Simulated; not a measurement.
# KC4: what a guessed cell relaxes into, part 2 of 4

The task: take a trial cell of KC4 to zero force and stress.

DFT PBE, scalar-relativistic, plane waves, PAW. Earlier steps stand in the parts before.

### 4 A loose first relaxation

Input file input.yaml:

```yaml
crystal:
  lattice:
    - [3.99291381, 0.0, 0.0]
    - [-1.99645691, 3.4579648, 0.0]
    - [0.0, 0.0, 7.56220792]
  atoms:
    - { symbol: K, position: [0.33333333, 0.66666667, 0.0] }
    - { symbol: K, position: [0.66666667, 0.33333333, 0.0] }
    - { symbol: C, position: [0.5, 0.0, 0.6742722] }
    - { symbol: C, position: [0.0, 0.5, 0.6742722] }
    - { symbol: C, position: [0.5, 0.5, 0.6742722] }
    - { symbol: C, position: [0.5, 0.0, 0.3257278] }
    - { symbol: C, position: [0.0, 0.5, 0.3257278] }
    - { symbol: C, position: [0.5, 0.5, 0.3257278] }
    - { symbol: C, position: [0.0, 0.0, 0.42994356] }
    - { symbol: C, position: [0.0, 0.0, 0.57005644] }
basis:
  ecutwfc: 420
kpoints:
  mp_grid: { grid: [6, 6, 2] }
hamiltonian:
  xc: pbe
scf:
  occupations: { method: gaussian, width: 0.1 }
  lower_state_search: "off"
output:
  forces: true
  stress: true
  eigenvalues: true
relax:
  adjacent_minimum: "off"
  f_tol: 0.04
  max_steps: 70
  cell: { stress_tol: 0.4 }
```

Command:

```bash
dft run input.yaml --threads 1 --pin off --max-ram 2560MiB --backend cpu --events-out ev --progress --plain --runs-dir out
```

The log of the run:

```text
Warning: RAYON_NUM_THREADS=1 ignored (pool sized by the plan → 1); use --threads N
Engine: dft, x86_64-unknown-linux-gnu
Pseudopotentials: kind: paw
Pseudopotential: K, paw, valence charge 9, recommended cutoff 420 eV (normal), K.paw
Pseudopotential: C, paw, valence charge 4, recommended cutoff 420 eV (normal), C.paw
Functional definition: PBE
  parameter kappa = 0.804
  parameter beta = 0.06672455060314922
  exchange = pbe_x(kappa = kappa, mu = beta*pi^2/3)
  correlation = pbe_c(beta = beta)
Crystal: 10 atoms, lattice volume = 104.414 Å³
Basis set: ecut = 420 eV, 2077 PW (Γ), exchange–correlation on 54×54×108 points (8 copies of the dense FFT grid, shifted against one another)
Bands: 35, of which v1, the nominal top of the filled ones, is band 25 counted from 1 (24 counted from 0)
Symmetry: 24 space group operations
Space group: P6/mmm (ITA 191), of the structure as read, at distance tolerance 4.7e-5 Å
k-points: 14 of 72
Non-local potential: K, projectors of the file, l = 0: 3, l = 1: 2, l = 2: 2
Non-local potential: C, projectors of the file, l = 0: 2, l = 1: 2, l = 2: 1
PAW form: soft (Blöchl's): semilocal exchange-correlation on the pseudo side does not see the compensation charge
PAW one-centre angular grid: K, 110 points (default); XC on 64 Gauss nodes
PAW one-centre angular grid: C, 110 points (default); XC on 64 Gauss nodes
Initial density: superposition of atomic densities (neutral atoms: chi_scale 0, normalization atom), corrected by the library's trained network
Initial wavefunctions: pseudopotential atomic-orbital guess
Functional: x = pbe(κ = 0.804, μ = 0.2195149727645171), c = pbe(β = 0.06672455060314922)
SCF iter   1: F=—  HF=-5044.693620 eV  |F-HF|=—  |Δ(HF+E_count)|=         —  Δρ=2.44e-2  dr2=3.38e0  ethr=1.77e-3  ⟨swp⟩=9.1  Hψ=2628  notcnv=0  defer=2
preconditioner: auto → Kerker (q_TF=auto, 2.413 Å⁻¹)  [metal: Δε(μ)=0.013 eV  Ē_g=11.344 eV  σ=0.100 eV  W_gap=0.07  n_scr=22 (ndim 8)  ℏωp=24.6 eV  f_vac=0.000  D(μ)=6.32/eV (n_scr^D=66)]
SCF iter   2: F=—  HF=-5044.486956 eV  |F-HF|=—  |Δ(HF+E_count)|=   2.07e-1  Δρ=1.20e-2  dr2=7.84e-1  ethr=1.77e-3  ⟨swp⟩=1.5  Hψ=616  notcnv=0  defer=30
SCF iter   3: F=—  HF=-5044.412887 eV  |F-HF|=—  |Δ(HF+E_count)|=   7.41e-2  Δρ=3.85e-3  dr2=8.47e-2  ethr=1.57e-3  ⟨swp⟩=1.9  Hψ=484  notcnv=0  defer=32
SCF iter   4: F=—  HF=-5044.403778 eV  |F-HF|=—  |Δ(HF+E_count)|=   9.11e-3  Δρ=8.99e-4  dr2=2.45e-3  ethr=1.69e-4  ⟨swp⟩=1.7  Hψ=489  notcnv=0  defer=38
SCF iter   5: F=—  HF=-5044.403961 eV  |F-HF|=—  |Δ(HF+E_count)|=   1.83e-4  Δρ=2.35e-4  dr2=5.94e-5  ethr=4.90e-6  ⟨swp⟩=2.3  Hψ=605  notcnv=0  defer=41
SCF iter   6: F=—  HF=-5044.403526 eV  |F-HF|=—  |Δ(HF+E_count)|=   4.35e-4  Δρ=8.17e-5  dr2=2.09e-5  ethr=1.19e-7  ⟨swp⟩=2.1  Hψ=825  notcnv=0  defer=49
SCF iter   7: F=—  HF=-5044.403536 eV  |F-HF|=—  |Δ(HF+E_count)|=   1.08e-5  Δρ=4.86e-5  dr2=1.57e-5  ethr=4.17e-8  ⟨swp⟩=2.0  Hψ=659  notcnv=0  defer=49
SCF iter   8: F=—  HF=-5044.403536 eV  |F-HF|=—  |Δ(HF+E_count)|=   4.50e-7  Δρ=2.29e-5  dr2=3.64e-6  ethr=3.15e-8  ⟨swp⟩=1.6  Hψ=452  notcnv=0  defer=49
SCF iter   9: F=—  HF=-5044.403536 eV  |F-HF|=—  |Δ(HF+E_count)|=   3.75e-7  Δρ=6.76e-6  dr2=2.97e-7  ethr=7.29e-9  ⟨swp⟩=1.8  Hψ=479  notcnv=0  defer=49
SCF iter  10: F=-5044.403536 eV  HF=-5044.403536 eV  |F-HF|=9.83e-10  |Δ(HF+E_count)|=   2.27e-8  Δρ=1.35e-6  dr2=3.38e-9  ethr=2.00e-10  ⟨swp⟩=10.4  Hψ=2153  notcnv=0
SCF 1 converged in 10 iterations: F = -5044.403536 eV  dr2 = 3.38e-9
relax step   1: F+E_penalty+E_count = -5044.40353553 eV  Δ(F+E_penalty+E_count) = +0.000e0 eV  max|allowed force component| = 3.329e1 eV/Å  Δτ_max = 0.0000 Å  P = +25.379 GPa  Ω = 104.414 Å³  (10 SCF iters, dr2 threshold 1.00e-7 eV, accepted)
Crystal: 10 atoms, lattice volume = 111.020 Å³
Basis set: ecut = 420 eV, 2163 PW (Γ), exchange–correlation on 54×54×108 points (8 copies of the dense FFT grid, shifted against one another)
Initial density: handed on by an earlier stage of this run
Initial wavefunctions: those handed on with the density
SCF iter   1: F=—  HF=-5049.312879 eV  |F-HF|=—  |Δ(HF+E_count)|=         —  Δρ=5.04e-2  dr2=4.02e0  ethr=3.10e-3  ⟨swp⟩=10.0  Hψ=2314  notcnv=0
preconditioner: auto → LDOS  [metal: Δε(μ)=0.009 eV  Ē_g=11.121 eV  σ=0.100 eV  W_gap=0.05  n_scr=24 (ndim 8)  ℏωp=23.9 eV  f_vac=0.017  D(μ)=7.20/eV (n_scr^D=68)  β→1.0]
SCF iter   2: F=—  HF=-5048.590353 eV  |F-HF|=—  |Δ(HF+E_count)|=   7.23e-1  Δρ=2.36e-2  dr2=9.45e-1  ethr=3.10e-3  ⟨swp⟩=2.8  Hψ=1021  notcnv=0  defer=35
SCF iter   3: F=—  HF=-5048.352878 eV  |F-HF|=—  |Δ(HF+E_count)|=   2.37e-1  Δρ=4.03e-3  dr2=4.74e-2  ethr=1.89e-3  ⟨swp⟩=2.0  Hψ=842  notcnv=0  defer=35
SCF iter   4: F=—  HF=-5048.348608 eV  |F-HF|=—  |Δ(HF+E_count)|=   4.27e-3  Δρ=9.46e-4  dr2=1.21e-3  ethr=9.49e-5  ⟨swp⟩=1.0  Hψ=548  notcnv=0  defer=36
SCF iter   5: F=—  HF=-5048.349110 eV  |F-HF|=—  |Δ(HF+E_count)|=   5.03e-4  Δρ=5.42e-4  dr2=9.37e-4  ethr=2.41e-6  ⟨swp⟩=2.2  Hψ=660  notcnv=0  defer=36
SCF iter   6: F=—  HF=-5048.348585 eV  |F-HF|=—  |Δ(HF+E_count)|=   5.25e-4  Δρ=2.44e-4  dr2=3.92e-4  ethr=1.87e-6  ⟨swp⟩=1.2  Hψ=457  notcnv=0  defer=36
SCF iter   7: F=—  HF=-5048.348611 eV  |F-HF|=—  |Δ(HF+E_count)|=   2.53e-5  Δρ=1.45e-4  dr2=6.06e-5  ethr=7.83e-7  ⟨swp⟩=1.7  Hψ=475  notcnv=0  defer=36
SCF iter   8: F=-5048.348607 eV  HF=-5048.348606 eV  |F-HF|=1.06e-6  |Δ(HF+E_count)|=   5.05e-6  Δρ=2.39e-5  dr2=8.68e-7  ethr=2.00e-9  ⟨swp⟩=10.1  Hψ=2525  notcnv=0
SCF 2 converged in 8 iterations: F = -5048.348607 eV  dr2 = 8.68e-7
relax step   2: F+E_penalty+E_count = -5048.34860672 eV  Δ(F+E_penalty+E_count) = -3.945e0 eV  max|allowed force component| = 4.451e0 eV/Å  Δτ_max = 0.0881 Å  P = +2.625 GPa  Ω = 111.020 Å³  energy of the carried Pulay correction = -1.295e-2 eV  (8 SCF iters, dr2 threshold 1.00e-6 eV, accepted)
Crystal: 10 atoms, lattice volume = 111.138 Å³
iter 1 solved again at ethr=2.93e-4 eV; its pass at ethr=3.10e-3 eV (dr2=1.47e-1 eV) is discarded
SCF iter   1: F=—  HF=-5048.509436 eV  |F-HF|=—  |Δ(HF+E_count)|=         —  Δρ=7.51e-3  dr2=1.52e-1  ethr=2.93e-4  ⟨swp⟩=1.6  Hψ=2135  notcnv=0
preconditioner: auto → Kerker (q_TF=auto, 2.388 Å⁻¹)  [metal: Δε(μ)=0.003 eV  Ē_g=11.180 eV  σ=0.100 eV  W_gap=0.02  n_scr=24 (ndim 8)  ℏωp=23.9 eV  f_vac=0.002  D(μ)=8.49/eV (n_scr^D=110)]
SCF iter   2: F=—  HF=-5048.495866 eV  |F-HF|=—  |Δ(HF+E_count)|=   1.36e-2  Δρ=4.09e-3  dr2=4.31e-2  ethr=2.93e-4  ⟨swp⟩=1.0  Hψ=490  notcnv=0
SCF iter   3: F=—  HF=-5048.489191 eV  |F-HF|=—  |Δ(HF+E_count)|=   6.68e-3  Δρ=4.58e-4  dr2=2.57e-4  ethr=8.62e-5  ⟨swp⟩=1.6  Hψ=499  notcnv=0
SCF iter   4: F=—  HF=-5048.488518 eV  |F-HF|=—  |Δ(HF+E_count)|=   6.73e-4  Δρ=1.40e-4  dr2=4.63e-5  ethr=5.14e-7  ⟨swp⟩=2.0  Hψ=751  notcnv=0
SCF iter   5: F=—  HF=-5048.488520 eV  |F-HF|=—  |Δ(HF+E_count)|=   1.83e-6  Δρ=5.93e-5  dr2=1.49e-5  ethr=9.27e-8  ⟨swp⟩=1.2  Hψ=493  notcnv=0
SCF iter   6: F=—  HF=-5048.488522 eV  |F-HF|=—  |Δ(HF+E_count)|=   1.86e-6  Δρ=1.92e-5  dr2=1.67e-6  ethr=2.98e-8  ⟨swp⟩=2.2  Hψ=656  notcnv=0
SCF iter   7: F=-5048.488522 eV  HF=-5048.488522 eV  |F-HF|=1.04e-8  |Δ(HF+E_count)|=   3.36e-8  Δρ=4.10e-6  dr2=3.06e-8  ethr=2.00e-9  ⟨swp⟩=5.6  Hψ=1933  notcnv=0
SCF 3 converged in 7 iterations: F = -5048.488522 eV  dr2 = 3.06e-8
relax step   3: F+E_penalty+E_count = -5048.48852197 eV  Δ(F+E_penalty+E_count) = -1.399e-1 eV  max|allowed force component| = 2.539e0 eV/Å  Δτ_max = 0.0178 Å  P = +1.087 GPa  Ω = 111.138 Å³  energy of the carried Pulay correction = -1.317e-2 eV  (7 SCF iters, dr2 threshold 1.00e-6 eV, accepted)
[... 11 lines left out ...]
relax step   4: F+E_penalty+E_count = -5048.63263917 eV  Δ(F+E_penalty+E_count) = -1.441e-1 eV  max|allowed force component| = 2.838e-1 eV/Å  Δτ_max = 0.0413 Å  P = -0.728 GPa  Ω = 111.399 Å³  energy of the carried Pulay correction = -1.367e-2 eV  (7 SCF iters, dr2 threshold 1.00e-6 eV, accepted)
[... 11 lines left out ...]
relax step   5: F+E_penalty+E_count = -5048.62265214 eV  Δ(F+E_penalty+E_count) = +9.987e-3 eV  max|allowed force component| = 8.196e-1 eV/Å  Δτ_max = 0.0731 Å  P = -0.473 GPa  Ω = 110.872 Å³  energy of the carried Pulay correction = -1.267e-2 eV  (6 SCF iters, dr2 threshold 1.00e-6 eV, rejected (line search))
[... 13 lines left out ...]
relax step   6: F+E_penalty+E_count = -5048.65568781 eV  Δ(F+E_penalty+E_count) = -2.305e-2 eV  max|allowed force component| = 1.176e-1 eV/Å  Δτ_max = 0.0191 Å  P = -0.537 GPa  Ω = 111.085 Å³  energy of the carried Pulay correction = -1.307e-2 eV  (8 SCF iters, accepted)
[... 11 lines left out ...]
relax step   7: F+E_penalty+E_count = -5048.66097150 eV  Δ(F+E_penalty+E_count) = -5.284e-3 eV  max|allowed force component| = 3.031e-2 eV/Å  Δτ_max = 0.0137 Å  P = +0.091 GPa  Ω = 110.568 Å³  energy of the carried Pulay correction = -1.209e-2 eV  (6 SCF iters, dr2 threshold 1.00e-6 eV, accepted)
[... 13 lines left out ...]
relax step   8: F+E_penalty+E_count = -5048.69017123 eV  Δ(F+E_penalty+E_count) = -2.920e-2 eV  max|allowed force component| = 2.262e-2 eV/Å  Δτ_max = 0.0000 Å  P = +0.373 GPa  Ω = 110.568 Å³  stress off target by 8.95e-1 GPa  SCF on the basis re-selected at this cell (its energy is not comparable with the rows above)  (6 SCF iters)
[... 12 lines left out ...]
relax step   9: F+E_penalty+E_count = -5048.69063063 eV  Δ(F+E_penalty+E_count) = -4.594e-4 eV  max|allowed force component| = 3.967e-2 eV/Å  Δτ_max = 0.0036 Å  P = +0.048 GPa  Ω = 111.132 Å³  energy of the carried Pulay correction = -1.365e-3 eV  (6 SCF iters, dr2 threshold 1.00e-6 eV, accepted)
iter 1 solved again at ethr=7.22e-6 eV; its pass at ethr=3.10e-3 eV (dr2=3.61e-3 eV) is discarded
SCF iter   1: F=—  HF=-5048.692535 eV  |F-HF|=—  |Δ(HF+E_count)|=         —  Δρ=3.30e-5  dr2=2.37e-7  ethr=7.22e-6  ⟨swp⟩=2.1  Hψ=3395  notcnv=0
eigensolver tolerance schedule: the retry pair's looser diagonalisation over-reported the residual by 15242.34 of it (diagonalisation noise at an unbounded share of the residual, at the tolerance the schedule requests for it); recorded, not acted on — ethr = c·dr2/N_el stays at c = 1.0e-1
preconditioner: auto → Kerker (q_TF=auto, 2.388 Å⁻¹)  [metal: Δε(μ)=0.086 eV  Ē_g=11.260 eV  σ=0.100 eV  W_gap=0.41  n_scr=24 (ndim 8)  ℏωp=23.9 eV  f_vac=0.000  D(μ)=5.24/eV (n_scr^D=36)]
SCF iter   2: F=—  HF=-5048.692075 eV  |F-HF|=—  |Δ(HF+E_count)|=   4.60e-4  Δρ=1.72e-5  dr2=1.42e-7  ethr=4.73e-10  ⟨swp⟩=3.4  Hψ=1188  notcnv=0
SCF iter   3: F=—  HF=-5048.692075 eV  |F-HF|=—  |Δ(HF+E_count)|=   2.58e-7  Δρ=6.58e-6  dr2=7.08e-8  ethr=2.85e-10  ⟨swp⟩=2.2  Hψ=760  notcnv=0
SCF iter   4: F=—  HF=-5048.692075 eV  |F-HF|=—  |Δ(HF+E_count)|=   3.23e-8  Δρ=1.98e-6  dr2=1.44e-8  ethr=1.42e-10  ⟨swp⟩=2.4  Hψ=686  notcnv=0
iter 5 did not close the SCF: its close was put off for the readings that it lacked (scf_convergence_deferred on its scf_iter line)
SCF iter   5: F=-5048.692075 eV  HF=-5048.692075 eV  |F-HF|=9.09e-11  |Δ(HF+E_count)|=  3.17e-10  Δρ=1.31e-6  dr2=1.67e-9  ethr=2.88e-11  ⟨swp⟩=1.5  Hψ=497  notcnv=0
SCF iter   6: F=-5048.692075 eV  HF=-5048.692075 eV  |F-HF|=4.46e-11  |Δ(HF+E_count)|=  8.31e-10  Δρ=5.31e-7  dr2=2.38e-10  ethr=3.34e-12  ⟨swp⟩=2.9  Hψ=1574  notcnv=0
SCF 10 converged in 6 iterations: F = -5048.692075 eV  dr2 = 2.38e-10
relax step  10: F+E_penalty+E_count = -5048.69207509 eV  Δ(F+E_penalty+E_count) = -1.444e-3 eV  max|allowed force component| = 3.907e-2 eV/Å  Δτ_max = 0.0000 Å  P = +0.051 GPa  Ω = 111.132 Å³  stress off target by 1.22e-1 GPa  SCF on the basis re-selected at this cell (its energy is not comparable with the rows above)  (6 SCF iters)
basis re-selected at this cell: Δ(F+E_penalty+E_count) = -1.444e-3 eV, ΔP = +0.003 GPa vs the last step (what re-selecting the basis moved, of the pressure what is left beyond the Pulay correction that the steps carried, after the strain that the cell walked since its last selection, with what the two solves' SCF thresholds leave and, on support functions, any second-order correction that the steps lacked; it is no measure of the basis error at this ecutwfc). This SCF's stress stands 1.22e-1 GPa from its target on what of the cell is left free (relax.cell.stress_tol is 4.00e-1 GPa) and its largest allowed force component is 3.91e-2 eV/Å (relax.f_tol is 4.00e-2 eV/Å): within both
SCF converged after 6 iterations
Free energy (F): -5048.692075 eV
Harris-Foulkes:  -5048.692075 eV  (|F-HF|=4.46e-11)
Internal energy: -5048.665872 eV  (E = F + TS)
E sigma→0 (E₀):  -5048.678973 eV
Entropy (-TS):   -0.026203 eV (-2.620 meV/atom)
Fermi energy:    8.642014 eV
--- Per-component energies (eV) ---
  E_band       = -110.901310
  E_kinetic    = 1152.345390
  E_local      = -1569.050998  (includes V_loc(G=0)·N_el)
  E_nonlocal   = 248.569325
  E_hartree    = 470.696788
  E_xc         = -640.537967
  E_vxc        = -787.693201  (∫ρ·V_xc dr)
  E_paw        = -2345.894326  (= ΣΔE_a)
  E_vpaw       = -96.465482  (= ΣTr[D̂ρ^β])
  E_aug_tail   = 0.000017  (compensation charges beyond the density's cutoff)
  E_ewald      = -2364.794101
  E_smearing   = -0.026203  (= −TS)
  E_closure    = 0.000000  (closes the sum)
  Σ components = -5048.692075   (vs F -5048.692075, Δ=0.00e0)
--- Forces (eV/Å), atoms counted from 1 ---
  atom   1  K      0.00000000     0.00000000     0.00000000
  atom   2  K      0.00000000    -0.00000000     0.00000000
  atom   3  C      0.00000000     0.00000000     0.00472015
  atom   4  C      0.00000000     0.00000000     0.00472015
  atom   5  C      0.00000000     0.00000000     0.00472015
  atom   6  C      0.00000000     0.00000000    -0.00472015
  atom   7  C      0.00000000     0.00000000    -0.00472015
  atom   8  C      0.00000000     0.00000000    -0.00472015
  atom   9  C      0.00000000     0.00000000     0.03907072
  atom  10  C      0.00000000     0.00000000    -0.03907072
  max |Σ_I F_I| component: 9.25e-18 eV/Å
--- Stress (GPa, compression-positive) ---
        0.121663       0.000000       0.000000
       -0.000000       0.121663       0.000000
        0.000000       0.000000      -0.091411
  P = ⅓ Tr σ = 0.0506 GPa (0.506 kbar)
--- Band table (eV; the first three rows and the last of 14) ---
  k-point 0: bands = ["-25.1436", "-22.1561", "-9.6111", "-9.6111", "-8.3415", "-8.2518", "-6.1388", "-5.7313", "-5.4911", "-5.4911", "-3.6863", "1.3859", "1.6801", "2.0854", "2.0854", "2.9036", "2.9036", "3.2224", "3.2224", "3.3977", "3.5676", "3.5676", "4.0001", "6.6030", "6.6038", "9.7681", "9.7681", "9.8129", "9.8129", "9.8154", "10.0428", "10.0428", "14.1939", "14.1939", "14.3417"]
  k-point 1: bands = ["-25.1436", "-22.1561", "-9.6111", "-9.6111", "-8.6994", "-7.5409", "-6.6782", "-5.7315", "-5.4910", "-5.4910", "-3.4293", "1.4863", "1.5747", "2.0763", "2.0763", "2.8260", "2.8260", "2.9250", "3.3226", "3.3226", "3.5850", "3.5850", "4.6687", "6.1311", "6.6387", "9.1829", "9.1829", "9.7279", "9.7279", "9.9615", "10.8503", "10.8503", "13.8857", "13.8857", "14.3139"]
  k-point 2: bands = ["-25.0022", "-22.3862", "-9.7487", "-9.3763", "-8.1834", "-8.0024", "-5.9088", "-5.8902", "-5.5999", "-5.2351", "-3.8193", "-0.3541", "0.0462", "1.1407", "1.8151", "1.9412", "2.0892", "4.1294", "4.2645", "4.2673", "5.1564", "5.1714", "5.5575", "6.9407", "7.6495", "8.7226", "8.9243", "9.5422", "9.8026", "10.1294", "10.7052", "10.8053", "12.9901", "13.6243", "13.6861"]
  k-point 13: bands = ["-23.8386", "-23.8386", "-10.4309", "-7.2450", "-7.2450", "-7.0462", "-7.0462", "-6.3751", "-4.0835", "-4.0777", "-4.0777", "-3.7446", "-3.7446", "-2.2226", "0.1567", "4.0224", "4.0224", "5.8457", "6.1179", "6.1179", "6.4567", "6.4567", "6.7690", "7.0981", "7.0981", "8.1285", "8.2954", "10.3371", "10.8410", "10.8410", "12.5721", "12.6233", "12.9805", "13.5351", "13.5351"]
--- Relaxed structure (8 steps of the walk, 7 accepted, 2 SCFs on fresh bases) ---
  F+E_penalty+E_count = -5048.69207509 eV   max|allowed force component| = 3.907e-2 eV/Å   (the final SCF, on the basis selected at the relaxed cell)
  cell:  # Å, volume = 111.1316 Å³
    - [3.954880004423823, 2.8592540385073077e-9, 0.0]
    - [-1.9774400046880984, 3.425026551320517, 0.0]
    - [0.0, 0.0, 8.204279104599253]
  atoms:
    - { symbol: K, position: [0.33333333333333337, 0.6666666666666666, -8.028782374339724e-20] }
    - { symbol: K, position: [0.6666666666666667, 0.33333333333333337, -8.028782374339724e-20] }
    - { symbol: C, position: [0.5000000000000001, 5.169878828456423e-26, 0.6868188964702885] }
    - { symbol: C, position: [0.0, 0.5000000000000001, 0.6868188964702885] }
    - { symbol: C, position: [0.5000000000000001, 0.5000000000000001, 0.6868188964702885] }
    - { symbol: C, position: [0.5000000000000001, 5.169878828456423e-26, 0.3131811035297117] }
    - { symbol: C, position: [0.0, 0.5000000000000001, 0.3131811035297117] }
    - { symbol: C, position: [0.5000000000000001, 0.5000000000000001, 0.3131811035297117] }
    - { symbol: C, position: [-8.07899230847311e-35, -2.1523974933794902e-34, 0.41363894101648113] }
    - { symbol: C, position: [-3.4183336061944694e-34, -3.190880810271201e-35, 0.5863610589835191] }
```

Wall time 17 s (1 thread of Intel Xeon 6975P-C (Granite Rapids), shared host); peak memory 0.4 GiB.

Step by step:

```csv
step,energy from step 1 (eV/cell),largest force component (eV/Å),pressure (GPa),volume (Å³)
1,0.0000,33.2865,25.38,104.41
2,-3.9451,4.4509,2.63,111.02
3,-4.0850,2.5385,1.09,111.14
4,-4.2291,0.2838,-0.73,111.40
5,-4.2191,0.8196,-0.47,110.87
6,-4.2522,0.1176,-0.54,111.09
7,-4.2574,0.0303,0.09,110.57
8,-4.2866,0.0226,0.37,110.57
9,-4.2871,0.0397,0.05,111.13
10,-4.2885,0.0391,0.05,111.13
```

Step 1 is the start. Steps 8, 10 each repeat the geometry before them on a plane-wave basis chosen anew, so the energy can jump there without any move. Step 5 was tried and not accepted.

|  | before | after | change |
| --- | --- | --- | --- |
| a (Å) | 3.993 | 3.955 | -1.0 % |
| b (Å) | 3.993 | 3.955 | -1.0 % |
| c (Å) | 7.562 | 8.204 | +8.5 % |
| volume (Å³/atom) | 10.44 | 11.11 | +6.4 % |
| shortest distance (Å) | 1.060 | 1.417 | +33.7 % |
| space group (0.01 Å) | P6/mmm | P6/mmm | same |

The run keeps the 24 symmetry operations of the start, so it could not have lowered the symmetry.

### 5 Spin check on a coarse mesh

Input file input.yaml:

```yaml
crystal:
  lattice:
    - [3.9548800044, 0.0, 0.0]
    - [-1.9774400022, 3.4250265528, 0.0]
    - [0.0, 0.0, 8.2042791046]
  atoms:
    - { symbol: K, position: [0.3333333333, 0.6666666667, 0.0] }
    - { symbol: K, position: [0.6666666667, 0.3333333333, 0.0] }
    - { symbol: C, position: [0.5, 0.0, 0.6868188965], spin: 1.0 }
    - { symbol: C, position: [0.0, 0.5, 0.6868188965], spin: 1.0 }
    - { symbol: C, position: [0.5, 0.5, 0.6868188965], spin: 1.0 }
    - { symbol: C, position: [0.5, 0.0, 0.3131811035], spin: 1.0 }
    - { symbol: C, position: [0.0, 0.5, 0.3131811035], spin: 1.0 }
    - { symbol: C, position: [0.5, 0.5, 0.3131811035], spin: 1.0 }
    - { symbol: C, position: [0.0, 0.0, 0.413638941], spin: 1.0 }
    - { symbol: C, position: [0.0, 0.0, 0.586361059], spin: 1.0 }
basis:
  ecutwfc: 420
kpoints:
  mp_grid: { grid: [6, 6, 2] }
hamiltonian:
  xc: pbe
scf:
  occupations: { method: gaussian, width: 0.1 }
  lower_state_search: "off"
output:
  forces: true
  stress: true
  eigenvalues: true
  populations: true
magnetization:
  spin_polarized: true
```

Command:

```bash
dft run input.yaml --threads 1 --pin off --max-ram 2560MiB --backend cpu --events-out ev --progress --plain --runs-dir out
```

The log of the run, shortened:

```text
[...]
SCF converged after 18 iterations
Magnetization: 0.0000 μB (25.0000 up, 25.0000 down)
Absolute magnetization: 0.0000 μB (∫|ρ↑−ρ↓|, with the PAW one-centre terms)
Spin contamination: 0.0000 ħ² per cell (⟨S²⟩ above its minimum at these occupations)
[...]
Free energy (F): -5048.692075 eV
[...]
E sigma→0 (E₀):  -5048.678973 eV
Entropy (-TS):   -0.026203 eV (-2.620 meV/atom)
Fermi energy:    8.642012 eV
[...]
--- Löwdin populations: 10 sites ---
  site symbol       q [e]    m [muB]
     0      K      8.1261     0.0000
     1      K      8.1261     0.0000
     2      C      4.2020     0.0000
     3      C      4.2020     0.0000
     4      C      4.2020     0.0000
     5      C      4.2020     0.0000
     6      C      4.2020     0.0000
     7      C      4.2020     0.0000
     8      C      3.9079    -0.0000
     9      C      3.9079    -0.0000
  spilling = 0.014407 (of n_electrons = 50.000000)
```

It took 7.2 s on 1 thread of Intel Xeon 6975P-C (Granite Rapids), shared host; peak memory 0.43 GiB.

Site by site:

```csv
atom,Löwdin electrons
K1,8.13
K2,8.13
C3,4.20
C4,4.20
C5,4.20
C6,4.20
C7,4.20
C8,4.20
C9,3.91
C10,3.91
```

The Löwdin counts miss 0.72 of the 50 electrons, which the atomic orbitals do not span, so they are no charges.

The same cell is solved with trial moments on C. The largest site moment that stays is 0.00 μB and the cell's total 0.00 μB. The workflow keeps spin only above 0.25 μB on a site, so the next run goes without spin.

(Continued in part 3 of 4.)
